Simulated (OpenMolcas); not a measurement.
# CH6FNSi (SMILES CN[SiH2]F), step by step, part 2 of 3

OpenMolcas 26.06.

**5. The energy along one coordinate at SC-NEVPT2(2,2)/ANO-RCC-VDZP (DKH2, RICD fitting, pt2 variant SC-NEVPT2) (run 4)**

Input file step4.input:

```
* CH6FNSi NEVPT2
>>> EXPORT MOLCAS_PRINT=2
>>> COPY $CurrDir/step2.RasOrb $Project.RasOrb
>>> ForEach K in (1, 2, 3, 4, 5, 6, 7, 8, 9)

&GATEWAY
  Coord=$CurrDir/point$K.xyz
  Basis=ANO-RCC-VDZP
  Group=NoSym
  RICD

&SEWARD

&RASSCF
  FileOrb=$Project.RasOrb
  Spin=1
  Nactel=2 0 0
  Inactive=20
  Ras2=2
  OrbListing=Nothing
  OrbAppear=Compact

&CASPT2
  SC-NEVPT2
  Frozen=8
>>> EndDo
```

Launch:

```bash
$ export MOLCAS_MEM=1860
$ pymolcas step4.input > step4.log
```

What it wrote:

```text
--- Start Module: gateway ---

                                              &GATEWAY

                       available to each process: 1.9 GB of memory, 1 thread

++    Symmetry information:
      ---------------------

                    Character Table for C1

                             E
                    a        1  x, y, xy, Rz, z, xz, Ry, yz, Rx, I
--

++    Basis set information:
      ----------------------

      Basis set label: C.ANO-RCC...3S2P1D.

      Electronic valence basis set:
      ------------------
      Associated Effective Charge   6.000000 au
      Associated Actual Charge      6.000000 au
      Nuclear Model: Point charge

      Shell  nPrim  nBasis  Cartesian Spherical Contaminant
         s      14       3        X
         p       9       2        X
         d       4       1                 X

      Basis set label: N.ANO-RCC...3S2P1D.

      Electronic valence basis set:
      ------------------
      Associated Effective Charge   7.000000 au
      Associated Actual Charge      7.000000 au
      Nuclear Model: Point charge

      Shell  nPrim  nBasis  Cartesian Spherical Contaminant
         s      14       3        X
         p       9       2        X
         d       4       1                 X

      Basis set label: SI.ANO-RCC...4S3P1D.

      Electronic valence basis set:
      ------------------
      Associated Effective Charge  14.000000 au
      Associated Actual Charge     14.000000 au
      Nuclear Model: Point charge

      Shell  nPrim  nBasis  Cartesian Spherical Contaminant
         s      17       4        X
         p      12       3        X
         d       5       1                 X

      Basis set label: F.ANO-RCC...3S2P1D.

      Electronic valence basis set:
      ------------------
      Associated Effective Charge   9.000000 au
      Associated Actual Charge      9.000000 au
      Nuclear Model: Point charge

      Shell  nPrim  nBasis  Cartesian Spherical Contaminant
         s      14       3        X
         p       9       2        X
         d       4       1                 X

      Basis set label: H.ANO-RCC...2S1P.

      Electronic valence basis set:
      ------------------
      Associated Effective Charge   1.000000 au
      Associated Actual Charge      1.000000 au
      Nuclear Model: Point charge

      Shell  nPrim  nBasis  Cartesian Spherical Contaminant
         s       8       2        X
         p       4       1        X
--

++    Molecular structure info:
      -------------------------

                    ************************************************
                    **** Cartesian Coordinates / bohr, angstrom ****
                    ************************************************

     Center  Label                x              y              z                     x              y              z
        1      C1              -1.316334       1.494996      -1.289470             -0.696574       0.791118      -0.682358
        2      N2              -0.672693      -0.273031       0.698711             -0.355974      -0.144482       0.369742
        3      SI3              1.938481      -1.399153       1.154434              1.025800      -0.740400       0.610900
[... 6 lines of this table left out ...]
       10      H10              3.848805       0.613594       0.792929              2.036700       0.324700       0.419600

                    ***************************************
                    *    InterNuclear Distances / bohr    *
                    ***************************************

               1 C1            2 N2            3 SI3           4 F4            5 H5            6 H6
    1 C1       0.000000
    2 N2       2.737345        0.000000
    3 SI3      4.994255        2.879942        0.000000
    4 F4       6.525311        4.983082        3.035055        0.000000
[... 5 lines of this table left out ...]
   10 H10      5.638432        4.608571        2.798424        4.633706        7.092106        7.006049

               7 H7            8 H8            9 H9           10 H10
    7 H7       0.000000
    8 H8       5.583345        0.000000
    9 H9       7.701696        4.891113        0.000000
   10 H10      4.772485        6.310604        4.707230        0.000000

                    *******************************************
                    *    InterNuclear Distances / angstrom    *
                    *******************************************

               1 C1            2 N2            3 SI3           4 F4            5 H5            6 H6
    1 C1       0.000000
    2 N2       1.448541        0.000000
    3 SI3      2.642846        1.524000        0.000000
    4 F4       3.453046        2.636933        1.606082        0.000000
[... 5 lines of this table left out ...]
   10 H10      2.983730        2.438751        1.480862        2.452052        3.752981        3.707441

               7 H7            8 H8            9 H9           10 H10
    7 H7       0.000000
    8 H8       2.954579        0.000000
    9 H9       4.075562        2.588266        0.000000
   10 H10      2.525490        3.339428        2.490959        0.000000

[... 160 lines left out ...]
                                         RASSCF iterations: Energy and convergence statistics
[... 22 lines left out ...]
      conf/sym  11     Coeff  Weight
[... 24 lines left out ...]
      Final state energy(ies):
[... 88 lines left out ...]
      Spin density orbitals for root   1 are written to the SPDORB.1 file
[... 93 lines left out ...]
      Reference energy:        -485.0676447168
[... 16 lines left out ...]
      Total energy:            -485.6675304228
[... 322 lines left out ...]
      Convergence after 16 iterations
[... 16 lines left out ...]
      Natural orbitals and occupation numbers for root  1
[... 23 lines left out ...]
::    RASSCF root number  1 Total energy:   -485.09427614
[... 98 lines left out ...]
 ###    WARNING: User changed nr of frozen orbitals.                         ###
[... 84 lines left out ...]
      Total energy:            -485.6950381321
[... 15 lines left out ...]
      Reference weight:           0.84660
[... 328 lines left out ...]
      Note: transformation to natural orbitals
[... 12 lines left out ...]
      *                                                    Final results                                                     *
[... 20 lines left out ...]
      Von Neumann Entropy (Root   1) =  0.08393
[... 143 lines left out ...]
      Imaginary shift                            0.00
[... 40 lines left out ...]
      Reference weight:           0.84416
[... 27 lines left out ...]
::    SC-NEVPT2 Root  1     Total energy:   -485.68543713
[... 317 lines left out ...]
      printout of CI-coefficients larger than  0.05 for root  1
[... 12 lines left out ...]
++    Final optimization conditions:
[... 46 lines left out ...]
      Dipole Moment (debye):
[... 132 lines left out ...]
 Compute H0 matrices for state    1
[... 29 lines left out ...]
  FINAL SC-NEVPT2 RESULT:
[... 248 lines left out ...]
      Nuclear repulsion energy =  158.97262854
[... 90 lines left out ...]
      energy=    -484.985185
[... 15 lines left out ...]
      RASSCF energy for state  1                   -484.98518503
[... 95 lines left out ...]
      Natural orbitals for root   1 are written to the RASORB.1 file
[... 92 lines left out ...]
  FINAL PC-NEVPT2 RESULT:
[... 15 lines left out ...]
      Reference energy:        -484.9851850320
[... 315 lines left out ...]
                                         RASSCF iterations: Energy and convergence statistics
[... 22 lines left out ...]
      conf/sym  11     Coeff  Weight
[... 24 lines left out ...]
      Final state energy(ies):
[... 86 lines left out ...]
      Spin density orbitals for root   1 are written to the SPDORB.1 file
[... 93 lines left out ...]
      Reference energy:        -484.9431434286
[... 16 lines left out ...]
      Total energy:            -485.5283547472
[... 322 lines left out ...]
      Convergence after 14 iterations
[... 16 lines left out ...]
      Natural orbitals and occupation numbers for root  1
[... 23 lines left out ...]
::    RASSCF root number  1 Total energy:   -484.94465631
[... 95 lines left out ...]
 ###    WARNING: User changed nr of frozen orbitals.                         ###
[... 84 lines left out ...]
      Total energy:            -485.5238233254
[... 15 lines left out ...]
      Reference weight:           0.84670
[... 328 lines left out ...]
      Note: transformation to natural orbitals
[... 12 lines left out ...]
      *                                                    Final results                                                     *
[... 20 lines left out ...]
      Von Neumann Entropy (Root   1) =  0.99844
[... 140 lines left out ...]
      Imaginary shift                            0.00
[... 40 lines left out ...]
      Reference weight:           0.84704
[... 27 lines left out ...]
::    SC-NEVPT2 Root  1     Total energy:   -485.52525655
[... 317 lines left out ...]
      printout of CI-coefficients larger than  0.05 for root  1
[... 12 lines left out ...]
++    Final optimization conditions:
[... 46 lines left out ...]
      Dipole Moment (debye):
[... 11 lines left out ...]
      LoProp population analysis for root number:  1
      -----------------------------------------------

++    LoProp analysis:
      ----------------

++    Static properties:
      ------------------

      LoProp Charges per center

                   C1       N2       SI3      F4       H5       H6       H7       H8       H9       H10
      Nuclear      6.0000   7.0000  14.0000   9.0000   1.0000   1.0000   1.0000   1.0000   1.0000   1.0000
      Electronic  -6.1670  -7.3286 -13.1938  -9.5529  -0.9039  -0.9084  -0.8982  -0.7935  -1.1266  -1.1271

      Total       -0.1670  -0.3286   0.8062  -0.5529   0.0961   0.0916   0.1018   0.2065  -0.1266  -0.1271
--

      Natural Bond Order analysis for root number:  1

++    Natural Bond Order analysis
      ---------------------------
      Based on LoProp computed density
      -------------------------------------------------------------------------------------
      Atom A       Atom B       Bond Order
      -------------------------------------------------------------------------------------
      NBO located      0.996 non-bonded electrons on atom C1
      NBO located      0.998 non-bonded electrons on atom N2
      NBO located      0.997 non-bonded electrons on atom SI3
      NBO located      1.000 non-bonded electrons on atom SI3
      NBO located      1.000 non-bonded electrons on atom SI3
      NBO located      0.998 non-bonded electrons on atom SI3
      NBO located      0.999 non-bonded electrons on atom SI3
      NBO located      1.000 non-bonded electrons on atom F4
      NBO located      1.000 non-bonded electrons on atom F4
      The remaining   14.721 electrons are to be considered as diffuse
--

--

      Average orbitals are written to the RASORB file
      Natural orbitals for root   1 are written to the RASORB.1 file
      Spin density orbitals for root   1 are written to the SPDORB.1 file

--- Stop Module: rasscf /rc=_RC_ALL_IS_WELL_ ---
--- Module rasscf spent 1 second ---

--- Start Module: caspt2 ---

                                              &CASPT2

                       available to each process: 1.9 GB of memory, 1 thread

 ###############################################################################
 ###    WARNING: User changed nr of frozen orbitals.                         ###
 ###############################################################################

++    Wave function specifications:
      -----------------------------

      Number of closed shell electrons          24
      Number of electrons in active shells       2
      Max number of holes in RAS1 space          0
      Max number of electrons in RAS3 space      0
      Number of inactive orbitals               12
      Number of active orbitals                  2
      Number of secondary orbitals              68
      Spin quantum number                      0.0
      State symmetry                             1
      Number of CSFs                             3
      Number of CASSCF root(s) available         1
      NEVPT2 state passed to geometry opt.       1
      A file JOBMIX will be created
      This is a CASSCF or RASSCF reference function
--

++    Orbital specifications:
      -----------------------

      Symmetry species                           1
                                                 a
      Frozen orbitals                            8
      Inactive orbitals                         12
      Active orbitals                            2
      Secondary orbitals                        68
      Deleted orbitals                           0
      Number of basis functions                 90
--

++    NEVPT2 specifications:
      ----------------------

      Type of calculation                        SS-NEVPT2
      Internal contraction for energies          partially and strongly contracted
                                                 (PC-NEVPT2 and SC-NEVPT2)
      Denominator threshold for SC-NEVPT2        1.00E-09
      Fock operator                              state-specific
      0th-order Hamiltonian                      DYALL
      IPEA shift                                 0.00
      Real shift                                 0.00
      Imaginary shift                            0.00
      The input orbitals will be transformed to quasi-canonical
--

--------------------------------------------------------------------------------
 Estimated memory requirements:
  POLY3 :                   250070
  RHS:                      642872
  SIGMA :                   615976
  PRPCTL:                        0
 Available workspace:    232484812

++ NEVPT2 computation for group   1

********************************************************************************
 Multi-State initialization phase begins for group   1
--------------------------------------------------------------------------------
********************************************************************************
 Compute H0 matrices for state    1
--------------------------------------------------------------------------------
--------------------------------------------------------------------------------
 H0 matrices have been computed.

********************************************************************************
  NEVPT2 EQUATION SOLUTION
--------------------------------------------------------------------------------

  Total nr of NEVPT2 parameters:
   Before reduction:      480680
   After  reduction:      469744

 Variance of |WF0>:       2.2369372741
-----------------------------------------------------------------------------------------------------------------------------

  FINAL PC-NEVPT2 RESULT:

      Reference energy:        -484.9482803872
      E2 (Non-variational):      -0.5767160899
      E2 (Variational):          -0.5767160899
      Total energy:            -485.5249964771
      Residual norm:              0.0000000000
      Reference weight:           0.84714

      Contributions to the PC-NEVPT2 correlation energy
      Active & Virtual Only:         -0.0000086877
      One Inactive Excited:          -0.0649258337
      Two Inactive Excited:          -0.5117815685

  FINAL SC-NEVPT2 RESULT:

      Reference energy:        -484.9482803872
      E2 (Non-variational):      -0.5767153139
      E2 (Variational):          -0.5767153139
      Total energy:            -485.5249957011
      Residual norm:              0.0000000000
      Reference weight:           0.84714

      Contributions to the SC-NEVPT2 correlation energy
      Active & Virtual only:         -0.0000087458
      One Inactive Excited:          -0.0649250027
      Two Inactive Excited:          -0.5117815653

   (Skip denominator check etc. with SC-NEVPT2 wavefunction)

   (Skipping property calculation,
    use PROP keyword to activate)
--

  Total SC-NEVPT2 energies:
::    SC-NEVPT2 Root  1     Total energy:   -485.52499570

  A NEW JOBIPH FILE NAMED 'JOBMIX' IS PREPARED.
********************************************************************************
--- Stop Module: caspt2 /rc=_RC_ALL_IS_WELL_ ---

>>> END FOREACH

.##################.
.# Happy landing! #.
.##################.

    Timing: Wall=48.15 User=42.90 System=4.99
```

It took 49 s on 1 thread of Intel Xeon 6975P-C (Granite Rapids), shared host; peak memory 0.083 GiB.

The scan, from its lowest point:

```tsv
Si3–N2 (Å)	energy (kJ/mol)
1.524	71.9
1.693	0.0
1.862	24.9
2.116	131.6
2.455	293.9
2.878	437.3
3.386	449.3
4.063	445.4
5.079	446.1
```

[end of part 2 of 3]
